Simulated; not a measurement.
C2H7ISi, SMILES C[SiH](C)I: vertical energies of changing the electron count, run with an electronic-structure code, Python API.

Script `ip_c2h7isi.py`:
```python
"""Vertical ionisation energy and electron affinity of C2H7ISi."""

from dataclasses import dataclass

import dft as az


@dataclass(frozen=True)
class Settings:
    basis: str = "def2-SVPD"
    functional: str = "HF"


opts = Settings()


def total_energy(molecule, charge=0, unpaired=0):
    calc = molecule.calculation().basis(gaussian=opts.basis).functional(opts.functional)
    if charge:
        calc = calc.charge(charge)
    if unpaired:
        calc = calc.spin("collinear", total=unpaired)
    report = calc.run(threads=1).report
    if report["published_state_doubts"]:
        print("  doubts:", report["published_state_doubts"])
    return report["free_energy_ev"]

geometry = (
    az.Crystal.molecule()
    .atom("C", (-0.8235, 1.2684, -0.0818))
    .atom("Si", (-0.459, -0.4915, -0.1145))
    .atom("C", (1.2517, -0.805, 0.4139))
    .atom("I", (-0.658, -1.3234, -2.4096))
    .atom("H", (-0.2062, 1.8772, -0.7681))
    .atom("H", (-0.7739, 1.7415, 0.9141))
    .atom("H", (-1.874, 1.4903, -0.4193))
    .atom("H", (-1.3571, -1.2119, 0.7585))
    .atom("H", (2.0079, -0.2734, -0.1733))
    .atom("H", (1.4473, -0.4543, 1.4755))
    .atom("H", (1.5102, -1.8747, 0.4252))
)

# total-energy differences at one geometry
parent = total_energy(geometry, 0, 0)
cation = total_energy(geometry, 1, 1)
print(f"E(N)   = {parent:.5f} eV")
print(f"E(N-1) = {cation:.5f} eV  (1 unpaired)")
print(f"vertical ionisation energy {cation - parent:.3f} eV")
anion = total_energy(geometry, -1, 1)
print(f"E(N+1) = {anion:.5f} eV  (1 unpaired)")
print(f"vertical electron affinity {parent - anion:.3f} eV" + ("" if anion < parent else " (unbound in this basis)"))
print(f"fundamental gap IP - EA = {cation + anion - 2 * parent:.3f} eV")
```

What does it cost to change the electron count at this fixed geometry?

At this unrelaxed geometry removing an electron costs 8.79 eV and an added one is unbound in this basis (by 1.72 eV).

The output:

`python ip_c2h7isi.py` gives:
```text
E(N)   = -18104.02753 eV
E(N-1) = -18095.24130 eV  (1 unpaired)
vertical ionisation energy 8.786 eV
E(N+1) = -18102.31011 eV  (1 unpaired)
vertical electron affinity -1.717 eV (unbound in this basis)
fundamental gap IP - EA = 10.504 eV
```

Reading the output:
- Total energies depend on the basis set; only differences at equal settings carry meaning.
- The geometry is a force-field or estimated start, not a minimum of this method, and the basis set is short of its limit. All parts are taken at fixed geometry, without zero-point energy. At an unrelaxed start these energies can be a whole eV from those at the minimum, and a small affinity can change sign.
- def2 sets replace the cores of elements past krypton by effective core potentials.
- Hartree-Fock leaves correlation out, so bond, atomisation and ionisation energies come out well too low.
- A negative electron affinity means that the anion is unbound here; its size hangs on the basis and tends to about zero as the basis grows, and so does its part in any gap built on it.
- Wall time of the script: 110 s on 1 thread of Arm Neoverse N1, with other jobs on the host, peak memory 0.76 GiB.
